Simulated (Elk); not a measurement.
# Ga2As3 (Pm-3m) in Elk: further runs

Runs on Ga2As3. Level: PBE. Tasks: band structure.

Program: Elk 11.2.3 (patched build). These are calculated values, not measurements. Logs are shortened: lines on timing, memory, paths and dates and some standing lists are left out, and cuts for length are marked.

## 1. Starting point

The structure is cubic, space group Pm-3m (No. 221). The conventional cell has a = 4.976 Å, b = 4.976 Å, c = 4.976 Å, α = 90.00°, β = 90.00°, γ = 90.00°. Ga (site symmetry m-3m) is surrounded by 12 As at 3.52 Å. Ga (site symmetry m-3m) is surrounded by 6 As at 2.49 Å. Around As (site symmetry 4/mmm) lie 2 Ga at 2.49 Å.

The cell was built by a generator and needn't be a form met in nature.

## 2. Band structure, PBE (strained along z by -0.04)

Contents of elk.in:

```
tasks
  0
  21

xctype
  20

rgkmax
  8.0

gmaxvr
  14.0

lmaxapw
  10

lmaxo
  10

nrmtscf
  1.5

nempty
  8

epspot
  1e-06

epsengy
  1e-05

maxscl
  120

stype
  3

swidth
  0.001837466

tforce
  .true.

plot1d
  8 80
  0.0 0.0 0.0
  0.0 0.5 0.0
  0.5 0.5 0.0
  0.0 0.0 0.0
  0.0 0.0 0.5
  0.0 0.5 0.5
  0.5 0.5 0.5
  0.0 0.0 0.5

sppath
  './'

avec
  9.40373073041 0.00000000000 0.00000000000
  0.00000000000 9.40373073041 0.00000000000
  0.00000000000 0.00000000000 9.02758150119

atoms
  2
  'Ga.in'
  2
  0.0000000000 0.0000000000 0.0000000000   0.000 0.000 0.000
  0.5000000000 0.5000000000 0.5000000000   0.000 0.000 0.000
  'As.in'
  3
  0.0000000000 0.5000000000 0.5000000000   0.000 0.000 0.000
  0.5000000000 0.0000000000 0.5000000000   0.000 0.000 0.000
  0.5000000000 0.5000000000 0.0000000000   0.000 0.000 0.000

ngridk
  5 5 5
```

Contents of Ga.in:

```
 'Ga'                                       : spsymb
 'gallium'                                  : spname
  -31.0000                                  : spzn
   127097.2539                              : spmass
  0.359211E-06    2.1500    55.5610    500    : rminsp, rmt, rmaxsp, nrmt
  11                                        : nstsp
   1   0   1   2.00000  T                   : nsp, lsp, ksp, occsp, spcore
   2   0   1   2.00000  T
   2   1   1   2.00000  T
   2   1   2   4.00000  T
   3   0   1   2.00000  T
   3   1   1   2.00000  T
   3   1   2   4.00000  T
   3   2   2   4.00000  F
   3   2   3   6.00000  F
   4   0   1   2.00000  F
   4   1   1   1.00000  F
   1                                        : apword
    0.1500   0  F                           : apwe0, apwdm, apwve
   0                                        : nlx
   4                                        : nlorb
   0   2                                    : lorbl, lorbord
    0.1500   0  F                           : lorbe0, lorbdm, lorbve
    0.1500   1  F
   1   2                                    : lorbl, lorbord
    0.1500   0  F                           : lorbe0, lorbdm, lorbve
    0.1500   1  F
   2   2                                    : lorbl, lorbord
    0.1500   0  F                           : lorbe0, lorbdm, lorbve
    0.1500   1  F
   2   2                                    : lorbl, lorbord
    0.1500   0  F                           : lorbe0, lorbdm, lorbve
   -0.7036   0  T
```

Contents of As.in:

```
 'As'                                       : spsymb
 'arsenic'                                  : spname
  -33.0000                                  : spzn
   136573.7220                              : spmass
  0.348155E-06    2.1500    44.7786    500    : rminsp, rmt, rmaxsp, nrmt
  12                                        : nstsp
   1   0   1   2.00000  T                   : nsp, lsp, ksp, occsp, spcore
   2   0   1   2.00000  T
   2   1   1   2.00000  T
   2   1   2   4.00000  T
   3   0   1   2.00000  T
   3   1   1   2.00000  T
   3   1   2   4.00000  T
   3   2   2   4.00000  F
   3   2   3   6.00000  F
   4   0   1   2.00000  F
   4   1   1   1.00000  F
   4   1   2   2.00000  F
   1                                        : apword
    0.1500   0  F                           : apwe0, apwdm, apwve
   0                                        : nlx
   5                                        : nlorb
   0   2                                    : lorbl, lorbord
    0.1500   0  F                           : lorbe0, lorbdm, lorbve
    0.1500   1  F
   1   2                                    : lorbl, lorbord
    0.1500   0  F                           : lorbe0, lorbdm, lorbve
    0.1500   1  F
   2   2                                    : lorbl, lorbord
    0.1500   0  F                           : lorbe0, lorbdm, lorbve
    0.1500   1  F
   2   2                                    : lorbl, lorbord
    0.1500   0  F                           : lorbe0, lorbdm, lorbve
   -1.4917   0  T
   0   2                                    : lorbl, lorbord
    0.1500   0  F                           : lorbe0, lorbdm, lorbve
   -0.5401   0  T
```

Potentials or basis: APW+lo.

The run is started by

```console
$ OMP_NUM_THREADS=8 elk
```

INFO.OUT:

```text
┌─────────────────────────┐
│ Elk code version 11.2.3 │
└─────────────────────────┘

All units are atomic (Hartree, Bohr, etc.)

┌─────────────────────────────────────────────────┐
│ Ground-state run starting from atomic densities │
└─────────────────────────────────────────────────┘

Lattice vectors :
   9.403730730       0.000000000       0.000000000
   0.000000000       9.403730730       0.000000000
   0.000000000       0.000000000       9.027581501

Reciprocal lattice vectors :
  0.6681587858       0.000000000       0.000000000
   0.000000000      0.6681587858       0.000000000
   0.000000000       0.000000000      0.6959987352

Unit cell volume      :    798.3104012
Brillouin zone volume :   0.3107190049

Muffin-tin inner radius fraction :   0.1000000000E-01

Nuclei treated as point charges

Species : 1 (Ga)
 parameters loaded from : Ga.in
 name : gallium
 nuclear charge    :   -31.00000000
 electronic charge :    31.00000000
 atomic mass :    127097.2539
 muffin-tin radius :    2.150000000
 number of radial points in muffin-tin :    749
 inner part over the whole radius :   0.9820414370E-02
 number on inner part of muffin-tin    :    533
 approximate nuclear radius :   0.7562051033E-04
 number of mesh points to nuclear radius :    270
 atomic positions (lattice), magnetic fields (Cartesian) :
  1 :   0.00000000  0.00000000  0.00000000    0.00000000  0.00000000  0.00000000
  2 :   0.50000000  0.50000000  0.50000000    0.00000000  0.00000000  0.00000000

Species : 2 (As)
 parameters loaded from : As.in
 name : arsenic
 nuclear charge    :   -33.00000000
 electronic charge :    33.00000000
 atomic mass :    136573.7220
 muffin-tin radius :    2.150000000
 number of radial points in muffin-tin :    749
 inner part over the whole radius :   0.9943128021E-02
 number on inner part of muffin-tin    :    534
 approximate nuclear radius :   0.7712558785E-04
 number of mesh points to nuclear radius :    272
 atomic positions (lattice), magnetic fields (Cartesian) :
  1 :   0.00000000  0.50000000  0.50000000    0.00000000  0.00000000  0.00000000
  2 :   0.50000000  0.00000000  0.50000000    0.00000000  0.00000000  0.00000000
  3 :   0.50000000  0.50000000  0.00000000    0.00000000  0.00000000  0.00000000

Total number of atoms per unit cell :    5
Total muffin-tin volume :    208.1488393
 ratio of muffin-tin to unit cell volume :   0.2607367246

Spin treatment :
 spin-unpolarised

Number of Bravais lattice symmetries :   16
Number of crystal symmetries         :   16
Crystal has inversion symmetry
Real symmetric eigensolver will be used
[... 141 lines left out ...]
   atom 2                    :    30.63015088     (  0.6489655726E-03)
   atom 3                    :    30.69324697     (  0.6516839886E-03)
 total in muffin-tins        :    150.1312648
 total calculated charge     :    160.9923816
 total charge                :    161.0000000
 error                       :   0.7618391071E-02

RMS change in Kohn-Sham potential (target) :   0.1174433897     (  0.1000000000E-05)
Absolute change in total energy (target)   :   0.5100935715     (  0.1000000000E-04)

[... 14 loops left out; their totals and residuals stand in TOTENERGY.OUT and RMSDVS.OUT ...]

┌──────────────────┐
│ Loop number : 17 │
└──────────────────┘

Energies :
 Fermi                       :     0.17578071844394
 sum of occupied eigenvalues :     -6152.2328380827
 electron kinetic            :      10901.084927258
 core electron kinetic       :      10086.976708935
 Coulomb                     :     -21169.667942185
 Coulomb potential           :     -16529.304659817
 nuclear-nuclear             :     -1305.7614071992
 electron-nuclear            :     -23222.774614755
 Madelung                    :     -12905.015612277
 xc potential                :     -524.01310552392
 exchange                    :     -394.97152389911
 correlation                 :     -7.8582662054871
 electron entropic           :    -0.13539393935666E-02
 total energy                :     -10671.414158971
[... 11 lines left out ...]
 valence                     :    71.00000000
 interstitial                :    10.77145385
 muffin-tins (core leakage)
  species : 1 (Ga)
   atom 1                    :    28.97055070     (  0.2713252879E-02)
   atom 2                    :    29.27085751     (  0.2807842736E-02)
  species : 2 (As)
   atom 1                    :    30.65053305     (  0.6415865514E-03)
   atom 2                    :    30.65053305     (  0.6415865514E-03)
   atom 3                    :    30.68607183     (  0.6439712492E-03)
 total in muffin-tins        :    150.2285461
 total calculated charge     :    160.9925540
 total charge                :    161.0000000
 error                       :   0.7445981270E-02

RMS change in Kohn-Sham potential (target) :   0.1139947798E-07 (  0.1000000000E-05)
Absolute change in total energy (target)   :   0.7157575965E-05 (  0.1000000000E-04)

Convergence targets achieved

┌──────────────────┐
│ Loop number : 18 │
└──────────────────┘

Energies :
 Fermi                       :     0.17578071064525
 sum of occupied eigenvalues :     -6152.2328389544
 electron kinetic            :      10901.084926122
 core electron kinetic       :      10086.976708274
 Coulomb                     :     -21169.667941697
 Coulomb potential           :     -16529.304659401
 nuclear-nuclear             :     -1305.7614071992
 electron-nuclear            :     -23222.774614210
 Madelung                    :     -12905.015611997
 xc potential                :     -524.01310567548
 exchange                    :     -394.97152388921
 correlation                 :     -7.8582662056850
 electron entropic           :    -0.13539393244473E-02
 total energy                :     -10671.414159609
[... 11 lines left out ...]
 valence                     :    71.00000000
 interstitial                :    10.77145385
 muffin-tins (core leakage)
  species : 1 (Ga)
   atom 1                    :    28.97055070     (  0.2713252885E-02)
   atom 2                    :    29.27085750     (  0.2807842747E-02)
  species : 2 (As)
   atom 1                    :    30.65053306     (  0.6415865540E-03)
   atom 2                    :    30.65053306     (  0.6415865540E-03)
   atom 3                    :    30.68607184     (  0.6439712518E-03)
 total in muffin-tins        :    150.2285462
 total calculated charge     :    160.9925540
 total charge                :    161.0000000
 error                       :   0.7445981296E-02

┌──────────────────────────────┐
│ Self-consistent loop stopped │
└──────────────────────────────┘

Warning : core states of species 1 leak from the muffin-tin :   0.2807842747E-02

Warning : core states of species 2 leak from the muffin-tin :   0.6439712518E-03

Wrote STATE.OUT

Warning : forces can be off the total's slope at a low rgkmax or by a GGA

Forces :
 species :    1 (Ga)
  atom :    1
   Hellmann-Feynman          :    -0.00000000    0.00000000    0.00000000
   IBS                       :     0.00000000    0.00000000    0.00000000
   total force               :     0.00000000    0.00000000    0.00000000
   total magnitude           :     0.00000000
  atom :    2
   Hellmann-Feynman          :     0.00000000    0.00000000    0.00000000
   IBS                       :     0.00000000    0.00000000    0.00000000
   total force               :     0.00000000    0.00000000    0.00000000
   total magnitude           :     0.00000000
 species :    2 (As)
  atom :    1
   Hellmann-Feynman          :    -0.00000000    0.00000000    0.00000000
   IBS                       :     0.00000000    0.00000000    0.00000000
   total force               :     0.00000000    0.00000000    0.00000000
   total magnitude           :     0.00000000
  atom :    2
   Hellmann-Feynman          :     0.00000000    0.00000000    0.00000000
   IBS                       :    -0.00000000    0.00000000    0.00000000
   total force               :     0.00000000    0.00000000    0.00000000
   total magnitude           :     0.00000000
  atom :    3
   Hellmann-Feynman          :     0.00000000    0.00000000    0.00000000
   IBS                       :    -0.00000000    0.00000000    0.00000000
   total force               :     0.00000000    0.00000000    0.00000000
   total magnitude           :     0.00000000
```

Run time: 55 s. Hardware: 8 threads of Arm Neoverse V1, shared host; peak memory 0.72 GiB.

What came out:

| Property | Result |
| --- | --- |
| Free energy | -290383.9725 eV |
| Band gap along the path | none (metal or under the smearing width) |
| Density of states at the Fermi level | 4.39 states/eV per cell |

Levels at the corners of the path, in eV from the Fermi level:
```tsv
point	band 34	band 35	band 36	band 37	band 38	band 39
Γ	-0.02	-0.02	0.01	0.21	0.32	0.32
X	-1.34	-0.70	0.05	0.47	0.65	1.54
M	-0.86	-0.86	-0.76	0.81	1.90	2.10
Γ	-0.02	-0.02	0.01	0.21	0.32	0.32
Z	-1.55	-0.83	0.41	0.44	0.44	1.76
R	-1.17	-1.08	-0.95	1.00	1.88	2.14
A	0.91	1.14	1.99	2.18	2.18	3.82
Z	-1.55	-0.83	0.41	0.44	0.44	1.76
```

Caveat: this basis is too plain for energies of distortion; some core charge leaks from the spheres.

## 3. Band structure, PBE (strained along z by -0.02)

Changes to elk.in since step 2:

```diff
@@ -60,3 +60,3 @@
   0.00000000000 9.40373073041 0.00000000000
-  0.00000000000 0.00000000000 9.02758150119
+  0.00000000000 0.00000000000 9.21565611580
```

Ga.in is that of step 2.

As.in is that of step 2.

Potentials or basis: APW+lo.

The run is started by

```console
$ OMP_NUM_THREADS=8 elk
```

Run time: 56 s. Hardware: 8 threads of Arm Neoverse V1, shared host; peak memory 0.71 GiB.

It converged, with:

```
Free energy                          : -290384.0098 eV
Band gap along the path              : none (metal or under the smearing width)
Density of states at the Fermi level : 4.61 states/eV per cell
```

Levels at the corners of the path, in eV from the Fermi level:
```
point  band 32  band 33  band 34  band 35  band 36  band 37  band 38  band 39  band 40  band 41
    Γ    -4.56    -1.08     0.05     0.06     0.06     0.19     0.23     0.23     5.05     5.05
    X    -4.21    -1.46    -1.36    -0.67     0.07     0.48     0.57     1.58     3.79     3.84
    M    -1.53    -1.53    -0.91    -0.88    -0.88     0.85     1.93     2.04     3.21     3.21
    Γ    -4.56    -1.08     0.05     0.06     0.06     0.19     0.23     0.23     5.05     5.05
    Z    -4.15    -1.46    -1.46    -0.74     0.25     0.46     0.46     1.70     3.67     3.67
    R    -1.59    -1.58    -1.11    -0.99    -0.93     0.94     1.94     2.05     3.28     3.52
    A    -3.62    -3.56     0.93     1.04     2.00     2.11     2.11     3.89     3.89     4.28
    Z    -4.15    -1.46    -1.46    -0.74     0.25     0.46     0.46     1.70     3.67     3.67
```

Caveat: this basis is too plain for energies of distortion; some core charge leaks from the spheres.

## 4. Band structure, PBE

Changes to elk.in since step 3:

```diff
@@ -44,3 +44,3 @@
 plot1d
-  8 80
+  6 80
   0.0 0.0 0.0
@@ -49,6 +49,4 @@
   0.0 0.0 0.0
-  0.0 0.0 0.5
-  0.0 0.5 0.5
   0.5 0.5 0.5
-  0.0 0.0 0.5
+  0.0 0.5 0.0
 
@@ -60,3 +58,3 @@
   0.00000000000 9.40373073041 0.00000000000
-  0.00000000000 0.00000000000 9.21565611580
+  0.00000000000 0.00000000000 9.40373073041
```

Ga.in is that of step 3.

As.in is that of step 3.

The run is started by

```console
$ OMP_NUM_THREADS=8 elk
```

Run time: 40 s. Hardware: 8 threads of Arm Neoverse V1, shared host; peak memory 0.71 GiB.

It converged, with:

* Free energy: -290384.0227 eV
* Band gap along the path: none (metal or under the smearing width)
* Density of states at the Fermi level: 4.98 states/eV per cell

Levels at the corners of the path, in eV from the Fermi level:
| point | band 32 | band 33 | band 34 | band 35 | band 36 | band 37 | band 38 | band 39 |
| --- | --- | --- | --- | --- | --- | --- | --- | --- |
| Γ | -4.54 | -1.20 | 0.10 | 0.10 | 0.10 | 0.18 | 0.18 | 0.18 |
| X | -4.11 | -1.38 | -1.38 | -0.66 | 0.09 | 0.49 | 0.49 | 1.61 |
| M | -1.53 | -1.53 | -1.06 | -0.90 | -0.90 | 0.88 | 1.96 | 1.99 |
| Γ | -4.54 | -1.20 | 0.10 | 0.10 | 0.10 | 0.18 | 0.18 | 0.18 |
| R | -3.50 | -3.50 | 0.95 | 0.95 | 2.02 | 2.02 | 2.02 | 3.95 |
| X | -4.11 | -1.38 | -1.38 | -0.66 | 0.09 | 0.49 | 0.49 | 1.61 |

Caveat: this basis is too plain for energies of distortion; some core charge leaks from the spheres.

## 5. Band structure, PBE (strained along z by 0.02)

Changes to elk.in since step 4:

```diff
@@ -44,3 +44,3 @@
 plot1d
-  6 80
+  8 80
   0.0 0.0 0.0
@@ -49,4 +49,6 @@
   0.0 0.0 0.0
+  0.0 0.0 0.5
+  0.0 0.5 0.5
   0.5 0.5 0.5
-  0.0 0.5 0.0
+  0.0 0.0 0.5
 
@@ -58,3 +60,3 @@
   0.00000000000 9.40373073041 0.00000000000
-  0.00000000000 0.00000000000 9.40373073041
+  0.00000000000 0.00000000000 9.59180534502
```

Ga.in is that of step 4.

As.in is that of step 4.

The run is started by

```console
$ OMP_NUM_THREADS=8 elk
```

Wall time 57 s (8 threads of Arm Neoverse V1, shared host); peak memory 0.77 GiB.

It converged, with:

```
Free energy                          : -290384.0095 eV
Band gap along the path              : none (metal or under the smearing width)
Density of states at the Fermi level : 5.28 states/eV per cell
```

Levels at the corners of the path, in eV from the Fermi level:
| point | band 34 | band 35 | band 36 | band 37 | band 38 | band 39 |
| --- | --- | --- | --- | --- | --- | --- |
| Γ | 0.05 | 0.05 | 0.15 | 0.17 | 0.22 | 0.22 |
| X | -1.30 | -0.65 | 0.11 | 0.43 | 0.51 | 1.64 |
| M | -1.20 | -0.91 | -0.91 | 0.91 | 1.94 | 1.99 |
| Γ | 0.05 | 0.05 | 0.15 | 0.17 | 0.22 | 0.22 |
| Z | -1.29 | -0.58 | -0.08 | 0.52 | 0.52 | 1.50 |
| R | -1.01 | -0.87 | -0.81 | 0.82 | 1.87 | 2.03 |
| A | 0.86 | 0.97 | 1.93 | 1.93 | 2.04 | 3.66 |
| Z | -1.29 | -0.58 | -0.08 | 0.52 | 0.52 | 1.50 |

Caveat: this basis is too plain for energies of distortion; some core charge leaks from the spheres.

[end of part 1 of 2]
